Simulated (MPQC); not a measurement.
# One shape, several levels: TiO2 (SMILES [O]=[Ti]=[O])

Aim: a comparison of 6 runs (HF/STO-3G, HF/3-21G, HF/def2-SVP, HF/def2-TZVP, PBE0/def2-SVP, B3LYP/6-31G*) of TiO2. 

The calculation is run with MPQC 2.3.1.

### Step 1. The system as given

The species is TiO2 (3 atoms), meant as a singlet with charge 0. SMILES: `[O]=[Ti]=[O]`. The shape comes from GFN2-xTB, which is rough for such elements, and wasn't checked as a minimum.

Bond lengths: Ti1–O2 1.630 Å, Ti1–O3 1.630 Å. Angles: O2–Ti1–O3 113.6°.

### Step 2. Energy and gradient at HF/STO-3G (run 1)

mol.in

```
molecule<Molecule>: (
   symmetry = c1
   unit = angstrom
   { atoms geometry } = {
      Ti [ 0.004550 -0.005680 -0.594650 ]
      O  [ 1.361390 -0.020020 0.307930 ]
      O  [ -1.365930 0.025690 0.286720 ]
   }
)
basis<GaussianBasisSet>: (
   name = "STO-3G"
   molecule = $:molecule
   basisdir = "."
   puream = yes
)
mpqc: (
   checkpoint = no
   savestate = no
   restart = no
   do_energy = yes
   do_gradient = yes
   optimize = no
   mole<CLHF>: (
      molecule = $:molecule
      basis = $:basis
      total_charge = 0
      memory = 1000000000
      print_evals = yes
      maxiter = 120
      value_accuracy = 1e-08
      guess_wavefunction<CLHF>: (
         molecule = $:molecule
         total_charge = 0
         memory = 1000000000
         value_accuracy = 1e-3
         basis<GaussianBasisSet>: (
            name = "STO-3G"
            molecule = $:molecule
         )
      )
   )
)
```

The basis set STO-3G is read from a file made from the Basis Set Exchange's data (not shown).

On the command line:

```
$ mpqc -o mol.out mol.in
```

What it wrote:

```text
MPQC: Massively Parallel Quantum Chemistry
[...]
      CLSCF::init: total charge = 0
[...]
      nbasis = 28
[...]
      iter     1 energy = -979.8129437256 delta = 4.09818e-01
[...]
  LUMO is    20   A =   0.115568
  total scf energy = -987.4533827964
[...]
Value of the MolecularEnergy: -987.4533827964
  Gradient of the MolecularEnergy:
      1    0.0001787657
      2   -0.0001635533
      3   -0.0170473793
      4    0.0000769128
      5    0.0000788404
      6    0.0085091465
      7   -0.0002556785
      8    0.0000847129
      9    0.0085382328
  Function Parameters:
    value_accuracy    = 3.725197e-09 (1.000000e-08) (computed)
[...]
      symmetry = c1
[...]
```

Wall time 0.4 s (1 thread of Arm Neoverse V1, shared host).

### Step 3. Energy and gradient at HF/3-21G (run 2)

mol.in

```
molecule<Molecule>: (
  symmetry = c1
  unit = bohr
  { atoms geometry } = {
    Ti [ 0.00859825    -0.01073364    -1.12372564 ]
    O  [ 2.57265425    -0.03783232     0.58190337 ]
    O  [ -2.58123361     0.04854706     0.54182227 ]
  }
)
basis<GaussianBasisSet>: (
  name = "3-21G"
  molecule = $:molecule
  basisdir = "."
  puream = yes
)
mpqc: (
  checkpoint = no
  savestate = no
  restart = no
  do_energy = yes
  do_gradient = yes
  optimize = no
  mole<CLHF>: (
    molecule = $:molecule
    basis = $:basis
    total_charge = 0
    memory = 1000000000
    print_evals = yes
    maxiter = 120
    value_accuracy = 1e-08
    guess_wavefunction<ExtendedHuckelWfn>: (
      molecule = $:molecule
      total_charge = 0
      multiplicity = 1
      basis<GaussianBasisSet>: (
        name = "STO-3G"
        molecule = $:molecule
      )
    )
  )
)
```

The basis set 3-21G is read from a file made from the Basis Set Exchange's data (not shown).

On the command line:

```
$ mpqc mol.in > mol.out
```

What it wrote:

```text
MPQC: Massively Parallel Quantum Chemistry
[...]
  CLSCF::init: total charge = 0
[...]
  nbasis = 45
[...]
  iter     1 energy = -804.9159433617 delta = 2.11599e-01
[...]
  LUMO is    20   A =  -0.030072
  total scf energy = -993.1271376931
[...]
Value of the MolecularEnergy: -993.1271376931
  Gradient of the MolecularEnergy:
      1    0.0003016185
      2   -0.0003337260
      3   -0.0348975915
      4    0.0265335258
      5   -0.0002804748
      6    0.0176449370
      7   -0.0268351444
      8    0.0006142008
      9    0.0172526545
  Function Parameters:
    value_accuracy    = 6.722835e-09 (1.000000e-08) (computed)
[...]
      symmetry = c1
[...]
```

Run time: 1.4 s. Hardware: 1 thread of Arm Neoverse V1, shared host.

### Step 4. Energy and forces at HF/def2-SVP (run 3)

run.in

```
% emacs should use -*- KeyVal -*- mode
molecule<Molecule>: (
    symmetry = c1
    unit = angstrom
    { atoms geometry } = {
        Ti [ 0.004550 -0.005680 -0.594650 ]
        O  [ 1.361390 -0.020020 0.307930 ]
        O  [ -1.365930 0.025690 0.286720 ]
    }
)
basis<GaussianBasisSet>: (
    name = "def2-SVP"
    molecule = $:molecule
    basisdir = "."
    puream = yes
)
mpqc: (
    checkpoint = no
    savestate = no
    restart = no
    do_energy = yes
    do_gradient = yes
    optimize = no
    mole<CLHF>: (
        molecule = $:molecule
        basis = $:basis
        total_charge = 0
        memory = 1000000000
        print_evals = yes
        maxiter = 120
        value_accuracy = 1e-08
        guess_wavefunction<CLHF>: (
            molecule = $:molecule
            total_charge = 0
            memory = 1000000000
            value_accuracy = 1e-3
            basis<GaussianBasisSet>: (
                name = "STO-3G"
                molecule = $:molecule
            )
        )
    )
)
```

The basis set def2-SVP is read from a file made from the Basis Set Exchange's data (not shown).

On the command line:

```
$ mpqc -o run.out run.in
```

What it wrote:

```text
MPQC: Massively Parallel Quantum Chemistry
[...]
      CLSCF::init: total charge = 0
[...]
      nbasis = 28
[...]
      iter     1 energy = -979.8129437256 delta = 4.09818e-01
[...]
  LUMO is    20   A =  -0.023257
  total scf energy = -997.8609016190
[...]
Value of the MolecularEnergy: -997.8609016190
  Gradient of the MolecularEnergy:
      1    0.0004142062
      2   -0.0004814549
      3   -0.0503829225
      4    0.0273177214
      5   -0.0002206791
      6    0.0253960399
      7   -0.0277319276
      8    0.0007021339
      9    0.0249868826
  Function Parameters:
    value_accuracy    = 9.116907e-09 (1.000000e-08) (computed)
[...]
      symmetry = c1
[...]
```

It took 5.7 s on 1 thread of Arm Neoverse V1, shared host; peak memory 0.27 GiB.

Runs 4 to 5 aren't shown in full; the table further down has their settings and results.

### Step 5. Energy and forces at B3LYP/6-31G(d) (spherical functions) (run 6)

run.in

```
% emacs should use -*- KeyVal -*- mode
molecule<Molecule>: (
   symmetry = c1
   unit = bohr
   { atoms geometry } = {
      Ti [ 0.00859825  -0.01073364  -1.12372564 ]
      O  [ 2.57265425  -0.03783232   0.58190337 ]
      O  [ -2.58123361   0.04854706   0.54182227 ]
   }
)
basis<GaussianBasisSet>: (
   name = "6-31G*"
   molecule = $:molecule
   basisdir = "."
   puream = yes
)
mpqc: (
   checkpoint = no
   savestate = no
   restart = no
   do_energy = yes
   do_gradient = yes
   optimize = no
   mole<CLKS>: (
      molecule = $:molecule
      basis = $:basis
      total_charge = 0
      memory = 1000000000
      print_evals = yes
      maxiter = 120
      value_accuracy = 1e-08
      functional<StdDenFunctional>: ( name = "B3LYP" )
      integrator<RadialAngularIntegrator>: ( grid = xfine )
      guess_wavefunction<CLHF>: (
         molecule = $:molecule
         total_charge = 0
         memory = 1000000000
         value_accuracy = 1e-3
         basis<GaussianBasisSet>: (
            name = "STO-3G"
            molecule = $:molecule
         )
      )
   )
)
```

The basis set 6-31G* is read from a file made from the Basis Set Exchange's data (not shown).

On the command line:

```
$ mpqc -o run.out run.in
```

What it wrote:

```text
MPQC: Massively Parallel Quantum Chemistry
[...]
      CLSCF::init: total charge = 0
[...]
      nbasis = 28
[...]
      iter     1 energy = -979.8129420178 delta = 4.09818e-01
[...]
  WARNING: BeckeIntegrationWeight usually uses the atomic maximum
           probability radius, however this is not available for
[...]
  Integrated electron density error = -0.017001204676
  iter     1 energy = -999.4044279666 delta = 1.93655e-01
[...]
  Integrated electron density error = 0.000001360254
  iter    17 energy = -999.8924689880 delta = 1.91652e-07
  Integrated electron density error = 0.000001360253
  iter    18 energy = -999.8924689880 delta = 4.44524e-08
  Integrated electron density error = 0.000001360253
  iter    19 energy = -999.8924689880 delta = 1.39659e-08
[...]
  LUMO is    20   A =  -0.110657
  total scf energy = -999.8924689880
[...]
  Integrated electron density error = 0.000001346583
  Total Gradient:
[...]
Value of the MolecularEnergy: -999.8924689880
  Gradient of the MolecularEnergy:
      1   -0.0000164156
      2    0.0000262836
      3    0.0077329199
      4    0.0017596170
      5   -0.0001036174
      6   -0.0038454745
      7   -0.0017432014
      8    0.0000773338
      9   -0.0038874454
  Closed Shell Kohn-Sham (CLKS) Parameters:
    Function Parameters:
[...]
        symmetry = c1
[...]
```

Run time: 35 s. Hardware: 1 thread of Arm Neoverse V1, shared host; peak memory 0.32 GiB.

### Step 6. Overview of the runs

| run | level | starting guess | integration grid | energy (Eh) | HOMO energy (eV) | LUMO energy (eV) | HOMO–LUMO gap (eV) | wall time |
| --- | --- | --- | --- | --- | --- | --- | --- | --- |
| 1 | HF/STO-3G | STO-3G | – | -987.453383 | -6.50 | 3.14 | 9.65 | 0.4 s |
| 2 | HF/3-21G | huckel STO-3G | – | -993.127138 | -10.25 | -0.82 | 9.43 | 1.4 s |
| 3 | HF/def2-SVP | STO-3G | – | -997.860902 | -10.97 | -0.63 | 10.34 | 5.7 s |
| 4 | HF/def2-TZVP | 3-21G | – | -998.168387 | -11.16 | -0.92 | 10.24 | 43 s |
| 5 | PBE0/def2-SVP | STO-3G | xfine | -999.355749 | -6.86 | -2.48 | 4.37 | 29 s |
| 6 | B3LYP/6-31G* (spherical functions) | STO-3G | xfine | -999.892469 | -6.51 | -3.01 | 3.50 | 35 s |

### Step 7. Summary of results

| quantity | value |
| --- | --- |
| run 6: total energy | -999.89247 Eh |
| run 6: HOMO energy | -6.51 eV |
| run 6: LUMO energy | -3.01 eV |
| run 6: HOMO–LUMO gap | 3.50 eV |
| run 6: largest force on an atom | 0.398 eV/Å |

The HOMO–LUMO gap runs from 3.50 eV (B3LYP/6-31G*) to 10.34 eV (HF/def2-SVP). The two ends differ in method and basis. Totals of different functionals can't be ranked against each other. In run 1 the basis is minimal, so dipoles, gaps and forces are rough. All runs together took 1.9 min, the longest 43 s.
